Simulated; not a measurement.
# Mg2H: from a guess to a relaxed structure, part 2 of 2

The task: take a trial cell of Mg2H to zero force and stress.

DFT PBE, scalar-relativistic, plane waves, PAW. The steps go on from the part before.

### Step 4. Full relaxation

The end of the coarse run is made exact in the group found at a tolerance of 0.06 Å and reduced to its primitive cell.

input.yaml reads:

```yaml
crystal:
  lattice:
    - [0.0, 2.9452382442, 2.9452382442]
    - [2.9452382442, 0.0, 2.9452382442]
    - [2.9452382442, 2.9452382442, 0.0]
  atoms:
    - { symbol: Mg, position: [0.25, 0.25, 0.25] }
    - { symbol: Mg, position: [0.75, 0.75, 0.75] }
    - { symbol: H, position: [0.0, 0.0, 0.0] }
basis:
  ecutwfc: 420
kpoints:
  mp_grid: { grid: [14, 14, 14] }
hamiltonian:
  xc: pbe
scf:
  occupations: { method: gaussian, width: 0.1 }
output:
  forces: true
  stress: true
  eigenvalues: true
relax:
  adjacent_minimum: "off"
  f_tol: 0.01
  max_steps: 80
  cell: { stress_tol: 0.05 }
```

Command:

```bash
dft run input.yaml --threads 1 --pin off --max-ram 2048MiB --backend cpu --events-out ev --progress --plain --runs-dir out
```

The log of the run, cut to the lines that bear on the results:

```text
Warning: RAYON_NUM_THREADS=1 ignored (pool sized by the plan → 1); use --threads N
[...]
Pseudopotentials: kind: paw
Pseudopotential: Mg, paw, valence charge 10, recommended cutoff 420 eV (normal), Mg.paw
Pseudopotential: H, paw, valence charge 1, recommended cutoff 420 eV (normal), H.paw
Functional definition: PBE
[...]
Crystal: 3 atoms, lattice volume = 51.097 Å³
Basis set: ecut = 420 eV, 965 PW (Γ), exchange–correlation on 60×60×60 points (8 copies of the dense FFT grid, shifted against one another)
Bands: 15, of which v1, the nominal top of the filled ones, is band 11 counted from 1 (10 counted from 0)
Symmetry: 48 space group operations
Space group: Fm-3m (ITA 225), of the structure as read, at distance tolerance 3.7e-5 Å
k-points: 104 of 2744
[...]
SCF iter   1: F=—  HF=-3862.165809 eV  |F-HF|=—  |Δ(HF+E_count)|=         —  Δρ=4.62e-3  dr2=2.18e-2  ethr=1.77e-3  ⟨swp⟩=5.0  Hψ=7650  notcnv=0
[...]
  atom   3  H     -0.00000000    -0.00000000    -0.00000000
[...]
--- Stress (GPa, compression-positive) ---
       -0.004468      -0.000000       0.000000
       -0.000000      -0.004468       0.000000
        0.000000       0.000000      -0.004468
  P = ⅓ Tr σ = -0.0045 GPa (-0.045 kbar)
--- Band table (eV; the first three rows and the last of 104) ---
  k-point 0: bands = ["-71.1535", "-71.1446", "-37.9214", "-37.9214", "-37.9214", "-37.8896", "-37.8896", "-37.8896", "-2.6332", "6.6354", "9.8134", "9.8134", "9.8134", "10.3418", "10.3418"]
[...]
--- Relaxed structure (1 steps of the walk, 1 accepted, 1 SCFs on fresh bases) ---
  F+E_penalty+E_count = -3862.15798221 eV   max|allowed force component| = 4.318e-17 eV/Å   (the final SCF, on the basis selected at the relaxed cell)
  cell:  # Å, volume = 51.0965 Å³
    - [0.0, 2.9452382442, 2.9452382442]
    - [2.9452382442, 0.0, 2.9452382442]
    - [2.9452382442, 2.9452382442, 0.0]
  atoms:
    - { symbol: Mg, position: [0.25, 0.25, 0.25] }
    - { symbol: Mg, position: [0.75, 0.75, 0.75] }
    - { symbol: H, position: [0.0, 0.0, 0.0] }
```

Run time: 4.5 s. Hardware: 1 thread of Intel Xeon 6975P-C (Granite Rapids), shared host; peak memory 0.4 GiB.

Step by step:

| step | E - E(step 1) (eV/cell) | largest force component (eV/Å) | pressure (GPa) | volume (Å³) |
| --- | --- | --- | --- | --- |
| 1 | 0.0000 | 0.0000 | 0.00 | 51.10 |
| 2 | 0.0000 | 0.0000 | 0.00 | 51.10 |

Step 1 is the start. Step 2 repeats the geometry before it on a plane-wave basis chosen anew for that cell, so its energy need not be comparable with the rows above.

Lengths and angles in the start's conventional setting:

|  | before | after | change |
| --- | --- | --- | --- |
| a (Å) | 5.890 | 5.890 | 0.0 % |
| b (Å) | 5.890 | 5.890 | 0.0 % |
| c (Å) | 5.890 | 5.890 | 0.0 % |
| volume (Å³/atom) | 17.03 | 17.03 | 0.0 % |
| shortest distance (Å) | 2.551 | 2.551 | 0.0 % |
| space group (0.01 Å) | Fm-3m | Fm-3m | same |

The run keeps the 48 symmetry operations of the start, so it could not have lowered the symmetry.

### Step 5. Variant: occupations.method methfessel_paxton

Changes to input.yaml since step 4:

```diff
@@ -16,7 +16,7 @@
 scf:
-  occupations: { method: gaussian, width: 0.1 }
+  occupations: { method: methfessel_paxton, width: 0.1 }
 output:
   forces: true
+  eigenvalues: true
   stress: true
-  eigenvalues: true
 relax:
```

Command:

```bash
dft run input.yaml --threads 1 --pin off --max-ram 2048MiB --backend cpu --events-out ev --progress --plain --runs-dir out
```

The log of the run, cut to the lines that bear on the results:

```text
Warning: RAYON_NUM_THREADS=1 ignored (pool sized by the plan → 1); use --threads N
[...]
[... 4 set-up lines as earlier in the session ...]
[...]
Crystal: 3 atoms, lattice volume = 51.097 Å³
Basis set: ecut = 420 eV, 965 PW (Γ), exchange–correlation on 60×60×60 points (8 copies of the dense FFT grid, shifted against one another)
Bands: 15, of which v1, the nominal top of the filled ones, is band 11 counted from 1 (10 counted from 0)
[... 2 set-up lines as earlier in the session ...]
k-points: 104 of 2744
[...]
SCF iter   1: F=—  HF=-3862.162942 eV  |F-HF|=—  |Δ(HF+E_count)|=         —  Δρ=4.55e-3  dr2=2.11e-2  ethr=1.77e-3  ⟨swp⟩=5.0  Hψ=7650  notcnv=0
[...]
  atom   3  H     -0.00000000     0.00000000    -0.00000000
[...]
--- Stress (GPa, compression-positive) ---
       -0.038463       0.000000      -0.000000
       -0.000000      -0.038463      -0.000000
       -0.000000      -0.000000      -0.038463
  P = ⅓ Tr σ = -0.0385 GPa (-0.385 kbar)
--- Band table (eV; the first three rows and the last of 104) ---
  k-point 0: bands = ["-71.1555", "-71.1466", "-37.9234", "-37.9234", "-37.9234", "-37.8916", "-37.8916", "-37.8916", "-2.6340", "6.6340", "9.8131", "9.8131", "9.8131", "10.3414", "10.3414"]
[...]
--- Relaxed structure (1 steps of the walk, 1 accepted, 1 SCFs on fresh bases) ---
  F+E_penalty+E_count = -3862.15532913 eV   max|allowed force component| = 9.869e-17 eV/Å   (the final SCF, on the basis selected at the relaxed cell)
  cell:  # Å, volume = 51.0965 Å³
    - [0.0, 2.9452382442, 2.9452382442]
    - [2.9452382442, 0.0, 2.9452382442]
    - [2.9452382442, 2.9452382442, 0.0]
  atoms:
    - { symbol: Mg, position: [0.25, 0.25, 0.25] }
    - { symbol: Mg, position: [0.75, 0.75, 0.75] }
    - { symbol: H, position: [0.0, 0.0, 0.0] }
```

Wall time 3.9 s (1 thread of Intel Xeon 6975P-C (Granite Rapids), shared host); peak memory 0.43 GiB.

```tsv
run	ending	energy change	pressure (GPa)	gap (eV)	force (eV/Å)	cycles	time
step 4	converged	0	0.0	0.00	0.00	-	4.5 s
variant	converged	0.0 meV/atom (σ→0)	0.0	0.00	0.00	11	3.9 s
```

Changing the smearing hardly moves the energy: 0.0 meV/atom.

### Step 6. What came out

What follows sums up all 2 parts. Changes of volume or cell count from the first structure of part 1.

| quantity | value |
| --- | --- |
| symmetry at the end (tolerance 0.05 Å) | space group Fm-3m (No. 225) |
| conventional cell | a = 5.890 Å, b = 5.890 Å, c = 5.890 Å, α = 90.00°, β = 90.00°, γ = 90.00° |
| volume | 17.03 Å³/atom |
| energy over the elements (uncorrected; H, N, O, F and Cl as molecules) | +0.44 eV/atom |
| gap on the mesh | none (metal) |

**Reading.** The space group Fm-3m (No. 225) is kept, and the volume per atom grows by 20.7 % from the first guess. With a positive formation energy it can't be a ground state. No finished test with a distortion of lower symmetry is shown, so the end may be a saddle point.
